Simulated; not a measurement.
# Zincblende CuI, cell of 2 atoms

What do PBEsol, HSE06 and r²SCAN give for the perfect crystal in this cell, and at what cost?

Method: density functional theory in the unnamed code, PAW datasets, plane waves.

### Step 1. Starting point

2 atoms (1 Cu, 1 I); a = 4.201 Å, b = 4.201 Å, c = 4.201 Å, α = 60.00°, β = 60.00°, γ = 60.00°.

Steps to follow: (2) PBEsol single point at a 7×7×7 mesh, on 7 threads; (3) HSE06 single point at a 7×7×7 mesh, on 7 threads; (4) r²SCAN single point at a 7×7×7 mesh, on 7 threads.

### Step 2. PBEsol single point

The input, in.yaml:

```yaml
crystal:
  lattice:
    - [0.000000, 2.970418, 2.970418]
    - [2.970418, 0.000000, 2.970418]
    - [2.970418, 2.970418, 0.000000]
  atoms:
    - { symbol: Cu, position: [0.000000, 0.000000, 0.000000] }
    - { symbol: I, position: [0.250000, 0.250000, 0.250000] }
kpoints:
  mp_grid: { grid: [7, 7, 7] }
  band_path: { path: [VBM, CBM], npoints: 2 }
hamiltonian:
  xc: pbesol
scf:
  occupations: { method: fermi_dirac, width: 0.01 }
output:
  forces: true
  eigenvalues: true
  stress: true
  populations: true
```

Log, cut to the lines that bear on the results:

```text
Pseudopotentials: kind: paw
Functional definition: PBEsol
[...]
Crystal: 2 atoms, lattice volume = 52.418 Å³
Basis set: ecut = 420 eV, 965 PW (Γ), exchange–correlation on 60×60×60 points (8 copies of the dense FFT grid, shifted against one another)
Bands: 22, of which v1, the nominal top of the filled ones, is band 18 counted from 1 (17 counted from 0)
Symmetry: 24 space group operations
Space group: F-43m (ITA 216), of the structure as read, at distance tolerance 3.7e-5 Å
k-points: 20 of 343 (time reversal used)
[...]
SCF iter   1: F=—  HF=-14021.294781 eV  |F-HF|=—  |Δ(HF+E_count)|=         —  Δρ=8.67e-3  dr2=2.30e-2  ethr=1.77e-3  ⟨swp⟩=6.5  Hψ=2195  notcnv=0
[...]
SCF iter   6: F=-14021.288663 eV  HF=-14021.288663 eV  |F-HF|=7.76e-9  |Δ(HF+E_count)|=   2.36e-7  Δρ=7.13e-6  dr2=3.19e-8  ethr=2.78e-10  ⟨swp⟩=7.0  Hψ=2173  notcnv=0
[...]
NSCF: frozen V_eff on 16 k-points
NSCF: frozen V_eff on 16 k-points
NSCF: frozen V_eff on 1 k-points
NSCF: frozen V_eff on 2 k-points
NSCF: frozen V_eff on 2 k-points
NSCF: frozen V_eff on 2 k-points
NSCF: frozen V_eff on 2 k-points
NSCF: frozen V_eff on 2 k-points
NSCF: frozen V_eff on 3 k-points
SCF converged after 6 iterations
Free energy (F): -14021.288663 eV
[...]
E sigma→0 (E₀):  -14021.288663 eV
Fermi energy:    9.507903 eV
[...]
--- Forces (eV/Å), atoms counted from 1 ---
  atom   1  Cu     0.00000000     0.00000000     0.00000000
  atom   2  I     -0.00000000     0.00000000     0.00000000
[...]
--- Stress (GPa, compression-positive) ---
       -0.029739       0.000000      -0.000000
       -0.000000      -0.029739       0.000000
       -0.000000       0.000000      -0.029739
  P = ⅓ Tr σ = -0.0297 GPa (-0.297 kbar)
--- Band table (eV; the first three rows and the last of 20) ---
  k-point 0: bands = ["-102.5261", "-60.0891", "-60.0891", "-60.0891", "-36.9167", "-36.9167", "-36.9167", "-36.9098", "-36.9098", "-5.4700", "4.9714", "4.9714", "4.9714", "6.7797", "6.7797", "8.9173", "8.9173", "8.9173", "10.0875", "13.6876", "13.6876", "13.6876"]
[...]
--- Löwdin populations: 2 sites ---
  site symbol       q [e]
     0     Cu     18.5483
     1      I     17.2522
  spilling = 0.005543 (of n_electrons = 36.000000)
```

Run time: 1 s. Hardware: 7 threads, shared host; peak memory 0.55 GiB.

Top filled level 8.917 eV, lowest empty level 10.088 eV: 1.17 eV apart at a 7×7×7 mesh.

Between the zone's band edges, which the band path joins, the gap is 1.170 eV.

### Step 3. HSE06 on the same atoms

in.yaml: that of step 2 with these lines changed.

```diff
@@ -12,3 +12,3 @@
 hamiltonian:
-  xc: pbesol
+  xc: hse06
 scf:
@@ -18,3 +18,2 @@
   eigenvalues: true
-  stress: true
   populations: true
```

Log:

```text
[... 1 set-up line as earlier in the session ...]
Functional definition: HSE06
  parameter a = 0.25
  parameter omega = 0.11/bohr
  exchange = pbe_x - a*pbe_x_sr(omega) + a*exact_x_sr(omega)
  correlation = pbe_c
Crystal: 2 atoms, lattice volume = 52.418 Å³
Basis set: ecut = 420 eV, 965 PW (Γ), exchange–correlation on 60×60×60 points (8 copies of the dense FFT grid, shifted against one another)
Bands: 22, of which v1, the nominal top of the filled ones, is band 18 counted from 1 (17 counted from 0)
[... 2 set-up lines as earlier in the session ...]
k-points: 20 of 343 (time reversal used)
Non-local potential: Cu, projectors of the file, l = 0: 3, l = 1: 2, l = 2: 3, l = 3: 1
Non-local potential: I, projectors of the file, l = 0: 2, l = 1: 2, l = 2: 2, l = 3: 2
PAW form: soft (Blöchl's): semilocal exchange-correlation on the pseudo side does not see the compensation charge
PAW frozen core: Cu, regenerated for the run's functional, and the local potential with it (the file was generated under x = pbe(κ = 0.804, μ = 0.2195149727645171), c = pbe(β = 0.06672455060314922))
PAW frozen core: I, regenerated for the run's functional, and the local potential with it (the file was generated under x = pbe(κ = 0.804, μ = 0.2195149727645171), c = pbe(β = 0.06672455060314922))
PAW one-centre angular grid: Cu, 590 points (default); XC on 64 Gauss nodes
PAW one-centre angular grid: I, 590 points (default); XC on 96 Gauss nodes
Initial density: superposition of atomic densities (neutral atoms: chi_scale 0, normalization atom), corrected by the library's trained network
Initial wavefunctions: pseudopotential atomic-orbital guess
Functional: x = pbe(κ = 0.804, μ = 0.2195149727645171), c = pbe(β = 0.06672455060314922), warm-up for x = pbe(κ = 0.804, μ = 0.2195149727645171) + 0.25 (exact − pbe) at short range (hse, ω = 0.20786987370883472 Å⁻¹), c = pbe(β = 0.06672455060314922); HSE06 as pw.x's `hse` composes it (authors' and Libxc's form: `xc: wpbeh`)
SCF iter   1: F=—  HF=-14138.331082 eV  |F-HF|=—  |Δ(HF+E_count)|=         —  Δρ=7.44e-4  dr2=3.32e-4  ethr=1.77e-3  ⟨swp⟩=8.7  Hψ=1973  notcnv=0
preconditioner: auto → none  [insulator: Δε(μ)=1.290 eV  Ē_g=9.269 eV  σ=0.010 eV  W_gap=1.00  n_scr=14 (ndim 8)  ℏωp=21.8 eV  f_vac=0.156  D(μ)=0.00/eV (n_scr^D=0)]
SCF iter   2: F=-14138.331383 eV  HF=-14138.331424 eV  |F-HF|=4.06e-5  |Δ(HF+E_count)|=   3.42e-4  Δρ=5.14e-4  dr2=7.69e-5  ethr=9.22e-7  ⟨swp⟩=5.3  Hψ=1730  notcnv=0  defer=4
SCF 1 stopped early in 2 iterations: F = -14138.331383 eV  dr2 = 7.69e-5
Initial density: handed on by an earlier stage of this run
Initial wavefunctions: those handed on with the density
Functional: x = pbe(κ = 0.804, μ = 0.2195149727645171) + 0.25 (exact − pbe) at short range (hse, ω = 0.20786987370883472 Å⁻¹), c = pbe(β = 0.06672455060314922); HSE06 as pw.x's `hse` composes it (authors' and Libxc's form: `xc: wpbeh`)
Exchange kernel: α = 0.2500, screened, ω = 0.2079 Å⁻¹, Wigner–Seitz truncation, v(0) = 1046.9240 eV·Å³, q-mesh 7×7×7, nearest image of the exchange supercell L = 29.41 Å, pair-density grid 18×18×18, without the augmentation charges, whose exchange is taken in its separable form by FFT convolution over the k-point mesh (sized by the pseudopotential files, 24×24×24 at the most), smooth part of the e [...]
Frozen-core exchange: fock
SCF iter   1: F=—  HF=-14142.482890 eV  |F-HF|=—  |Δ(HF+E_count)|=         —  Δρ=3.38e-2  dr2=4.07e-1  ethr=2.14e-6  ⟨swp⟩=6.2  Hψ=2027  notcnv=0
preconditioner: auto → none  [insulator: Δε(μ)=2.978 eV  Ē_g=11.467 eV  σ=0.010 eV  W_gap=1.00  n_scr=14 (ndim 8)  ℏωp=21.8 eV  f_vac=0.154  D(μ)=0.00/eV (n_scr^D=0)]
SCF iter   2: F=—  HF=-14142.495309 eV  |F-HF|=—  |Δ(HF+E_count)|=   1.24e-2  Δρ=2.92e-2  dr2=3.13e-1  ethr=2.14e-6  ⟨swp⟩=6.0  Hψ=1808  notcnv=0
SCF iter   3: F=—  HF=-14142.398800 eV  |F-HF|=—  |Δ(HF+E_count)|=   9.65e-2  Δρ=5.79e-3  dr2=1.31e-2  ethr=2.14e-6  ⟨swp⟩=5.9  Hψ=1724  notcnv=0
SCF iter   4: F=—  HF=-14142.410969 eV  |F-HF|=—  |Δ(HF+E_count)|=   1.22e-2  Δρ=2.66e-3  dr2=2.56e-3  ethr=2.14e-6  ⟨swp⟩=4.2  Hψ=1399  notcnv=0
iter 5 solved again at ethr=3.38e-8 eV; its pass at ethr=2.14e-6 eV (dr2=1.22e-5 eV) is discarded
SCF iter   5: F=—  HF=-14142.410500 eV  |F-HF|=—  |Δ(HF+E_count)|=   4.69e-4  Δρ=1.55e-4  dr2=4.13e-5  ethr=3.38e-8  ⟨swp⟩=3.0  Hψ=2042  notcnv=0
SCF iter   6: F=—  HF=-14142.410736 eV  |F-HF|=—  |Δ(HF+E_count)|=   2.37e-4  Δρ=2.35e-4  dr2=3.32e-5  ethr=3.38e-8  ⟨swp⟩=4.0  Hψ=1338  notcnv=0
SCF iter   7: F=-14142.410725 eV  HF=-14142.410725 eV  |F-HF|=2.69e-7  |Δ(HF+E_count)|=   1.14e-5  Δρ=2.68e-5  dr2=1.19e-6  ethr=3.38e-8  ⟨swp⟩=4.0  Hψ=1064  notcnv=0
SCF 2 stopped early in 7 iterations: F = -14142.410725 eV  dr2 = 1.19e-6
hybrid outer 1: dexx = +1.506e-2 eV, tail = 9.96e-5 eV
SCF iter   1: F=—  HF=-14142.410610 eV  |F-HF|=—  |Δ(HF+E_count)|=         —  Δρ=1.01e-4  dr2=2.41e-6  ethr=1.38e-6  ⟨swp⟩=3.5  Hψ=969  notcnv=0
preconditioner: auto → none  [insulator: Δε(μ)=2.760 eV  Ē_g=11.099 eV  σ=0.010 eV  W_gap=1.00  n_scr=14 (ndim 8)  ℏωp=21.8 eV  f_vac=0.164  D(μ)=0.00/eV (n_scr^D=0)]
SCF iter   2: F=—  HF=-14142.410611 eV  |F-HF|=—  |Δ(HF+E_count)|=   1.02e-6  Δρ=2.76e-5  dr2=3.11e-7  ethr=6.39e-9  ⟨swp⟩=4.0  Hψ=1333  notcnv=0
SCF iter   3: F=—  HF=-14142.410611 eV  |F-HF|=—  |Δ(HF+E_count)|=   1.45e-8  Δρ=1.85e-5  dr2=2.18e-7  ethr=5.65e-10  ⟨swp⟩=3.0  Hψ=1000  notcnv=0
SCF iter   4: F=-14142.410611 eV  HF=-14142.410611 eV  |F-HF|=1.86e-8  |Δ(HF+E_count)|=   3.85e-7  Δρ=4.95e-6  dr2=2.26e-8  ethr=4.16e-10  ⟨swp⟩=3.6  Hψ=1018  notcnv=0  defer=4
SCF 3 converged in 4 iterations: F = -14142.410611 eV  dr2 = 2.26e-8
  Residual-converged pass: ⟨swp⟩=3.1  Hψ=1109  notcnv=0  max |occ|·‖R‖ = 6.1e-6 eV (tolerance 6.7e-6 eV)  dr2=2.27e-8  dr2_onsite=8.91e-9  max |Δocc| = 0.0e0
[... from here the SCF cycle lines were not kept, up to the last twenty ...]
hybrid outer 2: dexx = +5.782e-7 eV, tail = 1.19e-7 eV, Δε = 6.16e-3 eV (about 3.37e-4 eV left of the loop's levels)
NSCF: frozen V_eff on 16 k-points
NSCF: frozen V_eff on 16 k-points
NSCF: frozen V_eff on 7 k-points
NSCF: frozen V_eff on 3 k-points
NSCF: frozen V_eff on 2 k-points
NSCF: frozen V_eff on 2 k-points
NSCF: frozen V_eff on 2 k-points
NSCF: frozen V_eff on 2 k-points
NSCF: frozen V_eff on 3 k-points
hybrid SCF converged: 2 outer / 11 inner (+2 warm-up), last move |dexx| = 5.78e-7 eV, tail = 1.19e-7 eV
Stability not checked: this state was not tested for a lower state beside it, because the functional holds exact exchange (a hybrid, or Hartree-Fock), whose exchange loop this test does not read (fock_operator; see scf.lower_state_search)
Free energy (F): -14142.410612 eV
Harris-Foulkes:  -14142.410612 eV  (|F-HF|=1.86e-8)
Internal energy: -14142.410612 eV  (E = F + TS)
E sigma→0 (E₀):  -14142.410612 eV
Fermi energy:    9.512801 eV
--- Per-component energies (eV) ---
  E_band       = -936.119536
  E_kinetic    = 491.043751
  E_local      = -7502.190762  (includes V_loc(G=0)·N_el)
  E_nonlocal   = 323.043055
  E_hartree    = 3505.525280
  E_xc         = -173.484654
  E_vxc        = -192.872697  (∫ρ·V_xc dr)
  E_exx        = -159.899701  (= α·E_x^exact, valence–valence)
  E_paw        = -6386.310536  (= ΣΔE_a)
  E_vpaw       = -746.387792  (= ΣTr[D̂ρ^β])
  E_aug_tail   = 0.000405  (compensation charges beyond the density's cutoff)
  E_ewald      = -4239.554668
  E_core_change = -0.582787  (= ΣΔE_core)
  E_smearing   = -0.000000  (= −TS)
  E_closure    = 0.000005  (closes the sum)
  Σ components = -14142.410612   (vs F -14142.410612, Δ=-1.82e-12)
--- Forces (eV/Å), atoms counted from 1 ---
  atom   1  Cu     0.00000000    -0.00000000    -0.00000000
  atom   2  I     -0.00000000     0.00000000     0.00000000
  max |Σ_I F_I| component: 2.78e-17 eV/Å
--- Band table (eV; the first three rows and the last of 20) ---
  k-point 0: bands = ["-108.7490", "-64.6063", "-64.6063", "-64.6063", "-39.8356", "-39.8356", "-39.8356", "-39.8274", "-39.8274", "-6.9958", "3.7840", "3.7840", "3.7840", "5.3306", "5.3306", "8.1271", "8.1271", "8.1271", "10.8874", "14.3567", "14.3567", "14.3567"]
  k-point 1: bands = ["-108.7491", "-64.6063", "-64.6063", "-64.6062", "-39.8356", "-39.8355", "-39.8355", "-39.8273", "-39.8273", "-6.8755", "3.5336", "3.8098", "3.8098", "5.3223", "5.3223", "7.1812", "7.9318", "7.9318", "11.6793", "14.3296", "14.6740", "14.6740"]
  k-point 2: bands = ["-108.7491", "-64.6062", "-64.6062", "-64.6060", "-39.8355", "-39.8354", "-39.8354", "-39.8273", "-39.8273", "-6.5813", "2.8690", "3.8631", "3.8631", "5.3229", "5.3229", "6.0350", "7.5327", "7.5327", "11.9389", "15.0086", "15.0086", "15.6144"]
  k-point 19: bands = ["-108.7492", "-64.6061", "-64.6060", "-64.6057", "-39.8356", "-39.8352", "-39.8348", "-39.8272", "-39.8270", "-6.0433", "2.7124", "3.1728", "3.9973", "5.2151", "5.3496", "5.5748", "5.7091", "6.3039", "13.3574", "14.6070", "15.8871", "16.5513"]
--- Löwdin populations: 2 sites ---
  site symbol       q [e]
     0     Cu     18.5243
     1      I     17.3217
  spilling = 0.004279 (of n_electrons = 36.000000)
```

Wall time 3.4 min (7 threads, shared host); peak memory 2.9 GiB.

At a 7×7×7 mesh the filled levels end at 8.127 eV and the empty ones begin at 10.887 eV, a spacing of 2.76 eV.

Between the zone's band edges, which the band path joins, the gap is 2.760 eV.

### Step 4. r²SCAN single point

in.yaml: that of step 3 with these lines changed.

```diff
@@ -12,3 +12,3 @@
 hamiltonian:
-  xc: hse06
+  xc: r2scan
 scf:
```

Log:

```text
[... 1 set-up line as earlier in the session ...]
Functional definition: r2SCAN
  parameter k0 = 0.174
  parameter k1 = 0.065
  parameter a1 = 4.9479
  exchange = r2scan_x(k0 = k0, k1 = k1, a1 = a1)
  correlation = r2scan_c
Crystal: 2 atoms, lattice volume = 52.418 Å³
Basis set: ecut = 500 eV, 1363 PW (Γ), exchange–correlation on 128×128×128 points (64 copies of the dense FFT grid, shifted against one another)
Bands: 22, of which v1, the nominal top of the filled ones, is band 18 counted from 1 (17 counted from 0)
[... 2 set-up lines as earlier in the session ...]
k-points: 20 of 343 (time reversal used)
[... 3 set-up lines as earlier in the session ...]
PAW frozen core: Cu, regenerated for the run's functional (the file was generated under x = pbe(κ = 0.804, μ = 0.2195149727645171), c = pbe(β = 0.06672455060314922))
PAW frozen core: I, regenerated for the run's functional (the file was generated under x = pbe(κ = 0.804, μ = 0.2195149727645171), c = pbe(β = 0.06672455060314922))
PAW one-centre angular grid: Cu, 590 points (default); XC on 160 Gauss nodes
PAW one-centre angular grid: I, 590 points (default); XC on 160 Gauss nodes
[... 2 set-up lines as earlier in the session ...]
Functional: x = r2scan, c = r2scan; τ floored in thin density (d = 2e-4 eV/Å³)
SCF iter   1: F=—  HF=-14159.657168 eV  |F-HF|=—  |Δ(HF+E_count)|=         —  Δρ=2.36e-2  dr2=1.74e-1  dr2_τ=1.20e-3  ethr=1.77e-3  ⟨swp⟩=6.2  Hψ=2174  notcnv=0
preconditioner: auto → none  [insulator: Δε(μ)=1.989 eV  Ē_g=9.959 eV  σ=0.010 eV  W_gap=1.00  n_scr=14 (ndim 8)  ℏωp=21.8 eV  f_vac=0.158  D(μ)=0.00/eV (n_scr^D=0)  ε∞_Penn≈5.8]
SCF iter   2: F=—  HF=-14159.701301 eV  |F-HF|=—  |Δ(HF+E_count)|=   4.41e-2  Δρ=2.79e-2  dr2=2.71e-1  dr2_τ=1.53e-3  ethr=4.83e-4  ⟨swp⟩=3.0  Hψ=1114  notcnv=0
SCF iter   3: F=—  HF=-14159.633666 eV  |F-HF|=—  |Δ(HF+E_count)|=   6.76e-2  Δρ=2.79e-3  dr2=3.85e-3  dr2_τ=6.01e-5  ethr=4.83e-4  ⟨swp⟩=2.0  Hψ=756  notcnv=0
SCF iter   4: F=—  HF=-14159.632492 eV  |F-HF|=—  |Δ(HF+E_count)|=   1.17e-3  Δρ=2.08e-3  dr2=1.51e-3  dr2_τ=4.01e-6  ethr=1.07e-5  ⟨swp⟩=3.0  Hψ=802  notcnv=0
SCF iter   5: F=—  HF=-14159.632199 eV  |F-HF|=—  |Δ(HF+E_count)|=   2.93e-4  Δρ=7.22e-4  dr2=1.86e-4  dr2_τ=3.96e-7  ethr=4.20e-6  ⟨swp⟩=2.0  Hψ=614  notcnv=0
SCF iter   6: F=—  HF=-14159.632166 eV  |F-HF|=—  |Δ(HF+E_count)|=   3.28e-5  Δρ=2.95e-5  dr2=4.79e-7  dr2_τ=2.93e-8  ethr=5.18e-7  ⟨swp⟩=2.0  Hψ=559  notcnv=0
SCF iter   7: F=—  HF=-14159.632167 eV  |F-HF|=—  |Δ(HF+E_count)|=   3.25e-7  Δρ=4.74e-6  dr2=1.22e-8  dr2_τ=2.81e-10  ethr=2.78e-10  ⟨swp⟩=7.5  Hψ=2167  notcnv=0
SCF iter   8: F=-14159.632167 eV  HF=-14159.632167 eV  |F-HF|=9.82e-11  |Δ(HF+E_count)|=   2.33e-9  Δρ=4.93e-7  dr2=1.23e-10  dr2_τ=2.12e-12  ethr=3.38e-11  ⟨swp⟩=2.1  Hψ=1507  notcnv=0
SCF 1 converged in 8 iterations: F = -14159.632167 eV  dr2 = 1.23e-10
NSCF: frozen V_eff on 16 k-points
NSCF: frozen V_eff on 16 k-points
NSCF: frozen V_eff on 4 k-points
NSCF: frozen V_eff on 2 k-points
NSCF: frozen V_eff on 2 k-points
NSCF: frozen V_eff on 2 k-points
NSCF: frozen V_eff on 2 k-points
NSCF: frozen V_eff on 2 k-points
NSCF: frozen V_eff on 3 k-points
SCF converged after 8 iterations
Free energy (F): -14159.632167 eV
Harris-Foulkes:  -14159.632167 eV  (|F-HF|=9.82e-11)
Internal energy: -14159.632167 eV  (E = F + TS)
E sigma→0 (E₀):  -14159.632167 eV
Fermi energy:    9.788526 eV
--- Per-component energies (eV) ---
  E_band       = -881.757849
  E_kinetic    = 489.898128
  E_local      = -7489.896219  (includes V_loc(G=0)·N_el)
  E_nonlocal   = 320.207146
  E_hartree    = 3493.314434
  E_xc         = -202.621023
  E_vxc        = -260.969217  (∫ρ·V_xc dr)
  E_paw        = -6530.752010  (= ΣΔE_a)
  E_vpaw       = -944.246657  (= ΣTr[D̂ρ^β])
  E_aug_tail   = 0.000102  (compensation charges beyond the density's cutoff)
  E_vtau       = 16.620150  (kinetic-family band-sum trace: ∫τ·v_τ [+ j·A + Jᵃ·Aᵃ] dr)
  E_ewald      = -4239.554668
  E_core_change = -0.228055  (= ΣΔE_core)
  E_smearing   = -0.000000  (= −TS)
  E_closure    = 0.000000  (closes the sum)
  Σ components = -14159.632167   (vs F -14159.632167, Δ=0.00e0)
--- Forces (eV/Å), atoms counted from 1 ---
  atom   1  Cu     0.00000000     0.00000000     0.00000000
  atom   2  I     -0.00000000     0.00000000     0.00000000
  max |Σ_I F_I| component: 1.85e-17 eV/Å
--- Band table (eV; the first three rows and the last of 20) ---
  k-point 0: bands = ["-106.5821", "-62.4517", "-62.4517", "-62.4517", "-38.0167", "-38.0167", "-38.0167", "-38.0069", "-38.0069", "-5.9912", "4.7917", "4.7917", "4.7917", "6.7827", "6.7827", "8.8858", "8.8858", "8.8858", "10.6803", "14.0723", "14.0723", "14.0723"]
  k-point 1: bands = ["-106.5821", "-62.4517", "-62.4517", "-62.4517", "-38.0167", "-38.0166", "-38.0166", "-38.0069", "-38.0069", "-5.8778", "4.4009", "4.8010", "4.8010", "6.7740", "6.7740", "8.1081", "8.7148", "8.7148", "11.4496", "14.0561", "14.3773", "14.3773"]
  k-point 2: bands = ["-106.5821", "-62.4517", "-62.4517", "-62.4517", "-38.0166", "-38.0164", "-38.0164", "-38.0068", "-38.0068", "-5.6006", "3.5067", "4.8168", "4.8168", "6.7757", "6.7757", "7.2970", "8.3701", "8.3701", "11.6656", "14.7075", "14.7075", "15.3375"]
  k-point 19: bands = ["-106.5821", "-62.4517", "-62.4517", "-62.4517", "-38.0167", "-38.0163", "-38.0158", "-38.0069", "-38.0066", "-5.0923", "3.2272", "3.8089", "4.6554", "6.6500", "6.7720", "6.9341", "7.0910", "7.4831", "13.0928", "14.2269", "15.6014", "16.2987"]
--- Löwdin populations: 2 sites ---
  site symbol       q [e]
     0     Cu     18.5231
     1      I     17.2950
  spilling = 0.005052 (of n_electrons = 36.000000)
```

Run time: 2.2 s. Hardware: 7 threads, shared host; peak memory 0.67 GiB.

Top filled level 8.886 eV, lowest empty level 10.680 eV: 1.79 eV apart at a 7×7×7 mesh.

Between the zone's band edges, which the band path joins, the gap is 1.795 eV.

### Step 5. Results

| level | time | top filled to lowest empty (eV) | gap over the zone (eV) | energy (eV/atom) | pressure (GPa) |
| --- | --- | --- | --- | --- | --- |
| PBEsol | 1 s (7 CPU threads) | 1.17 | 1.17 | -7010.6443 | -0.03 |
| HSE06 | 3.4 min (7 CPU threads) | 2.76 | 2.76 | -7071.2053 | - |
| r²SCAN | 2.2 s (7 CPU threads) | 1.79 | 1.79 | -7079.8161 | - |

**What this shows.** At the same k points, PBEsol gives a spacing 1.59 eV smaller and r²SCAN gives a spacing 0.97 eV smaller than the 2.76 eV of HSE06. Spin–orbit coupling is left out, which matters for the band edges of the heavier elements here.
